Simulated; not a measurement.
What does this script print? It uses an electronic-structure code, Python API.

`c3h7bsi.py`
```python
"""Single point of C3H7BSi."""

from pathlib import Path

import dft as az
from ase import Atoms
import numpy as np


def main() -> None:
    atoms = Atoms(["B", "Si", "C", "C", "C", "H", "H", "H", "H", "H", "H", "H"], positions=[
        (-0.3221, 1.24, 1.8049),
        (-1.0884, 0.4531, 0.1907),
        (-0.1457, 0.5894, -1.2469),
        (0.3813, -0.6729, -0.5868),
        (1.0662, -1.7821, -0.5679),
        (-1.003, 2.1163, 2.3658),
        (0.6951, 0.9308, 2.2315),
        (-2.2957, -0.3014, 0.2004),
        (-0.6463, 0.4367, -2.1467),
        (0.6805, 1.3663, -1.1764),
        (1.776, -1.9579, -1.3171),
        (0.9791, -2.4736, 0.2824),
    ])
    system = az.Crystal.molecule_from_ase(atoms)

    model = system.calculation()
    model = model.basis(gaussian="cc-pVDZ").functional("PBE0")
    model = model.forces().orbitals()
    result = model.run(threads=1, backend="cpu", runs_dir="out")
    data = result.report

    for key in ("converged", "free_energy_ev", "reference_energy_ev", "n_frozen", "n_occupied", "n_virtual"):
        print(f"{key:22s} {data[key]}")

    symbols = [site.symbol for site in system.cartesian_sites]
    print("forces (eV/A)")
    for symbol, f in zip(symbols, data["forces_ev_ang"]):
        print(f"  {symbol:2s} {f[0]:9.4f} {f[1]:9.4f} {f[2]:9.4f}")

    charges = data["charge_distribution"]
    dipole = np.array(charges["dipole_moment_e_ang"]) * 4.803205
    print("dipole (D): {:.3f} {:.3f} {:.3f}, length {:.3f}".format(*dipole, np.linalg.norm(dipole)))
    print("atom  Mulliken   Lowdin")
    for symbol, m, l in zip(symbols, charges["mulliken_charges_e"], charges["lowdin_charges_e"]):
        print(f"{symbol:4s} {m:9.3f} {l:8.3f}")

    lines = Path(data["orbitals_path"]).read_text().splitlines()
    field_of = lambda key: [line.split("=")[1].strip() for line in lines if line.startswith(key)]
    orbitals = [(27.211386 * float(e), s, float(n)) for e, s, n in zip(field_of("Ene="), field_of("Spin="), field_of("Occup="))]
    homo = max(e for e, _, n in orbitals if n > 0.5)
    lumo = min(e for e, _, n in orbitals if n < 0.5)
    for e, spin, n in sorted(orbitals):
        if homo - 6 < e < lumo + 5:
            print(f"{spin:6s} {e:10.3f} eV  occupation {n:.0f}")


if __name__ == "__main__":
    main()
```

```console
$ python c3h7bsi.py
converged              True
free_energy_ev         -11766.296962416149
reference_energy_ev    -11766.296962416149
n_frozen               0
n_occupied             [22, 22]
n_virtual              [87, 87]
forces (eV/A)
  B    -2.2391    1.5592    0.2400
  Si    0.2885   -1.4612    3.5052
  C     5.6204   -0.1658   -1.2372
  C    -3.5230    2.5510    0.4322
  C    -0.4203   -0.1628    1.3419
  H     0.4757   -0.6096    0.0895
  H     1.5715   -0.2263    0.4581
  H    -1.4461   -0.3900   -0.1846
  H    -0.6573    0.0428   -2.2092
  H    -1.2157   -0.3965   -0.7347
  H     1.4217   -0.7317   -1.4306
  H     0.1236   -0.0093   -0.2708
dipole (D): -0.278 0.652 -0.690, length 0.989
atom  Mulliken   Lowdin
B       -0.054   -0.105
Si       0.159    0.159
C       -0.054   -0.012
C       -0.240   -0.118
C       -0.032   -0.008
H       -0.006    0.002
H        0.014   -0.007
H       -0.017   -0.027
H        0.064    0.023
H        0.091    0.069
H        0.025   -0.002
H        0.051    0.026
Alpha     -11.707 eV  occupation 2
Alpha      -9.942 eV  occupation 2
Alpha      -9.532 eV  occupation 2
Alpha      -8.339 eV  occupation 2
Alpha      -7.414 eV  occupation 2
Alpha      -5.797 eV  occupation 2
Alpha      -2.334 eV  occupation 0
Alpha       0.183 eV  occupation 0
Alpha       0.383 eV  occupation 0
Alpha       2.034 eV  occupation 0
```

Total energies depend on the basis set; only differences at equal settings carry meaning. The geometry is a force-field or estimated start, not a minimum of this method, and the basis set is short of its limit. The Löwdin charges here are taken after orthogonalising the functions within each atom; they differ from plain Löwdin charges, and their signs can be unphysical. Alpha marks a spatial orbital of a restricted run, filled by both spins. Levels such as HOMO and LUMO are orbital energies: with these approximate functionals they aren't the ionisation energy and electron affinity, and their gap isn't the fundamental gap. Timing: 5.6 s on 1 thread of Arm Neoverse V2, with other jobs on the host, peak memory 0.28 GiB.
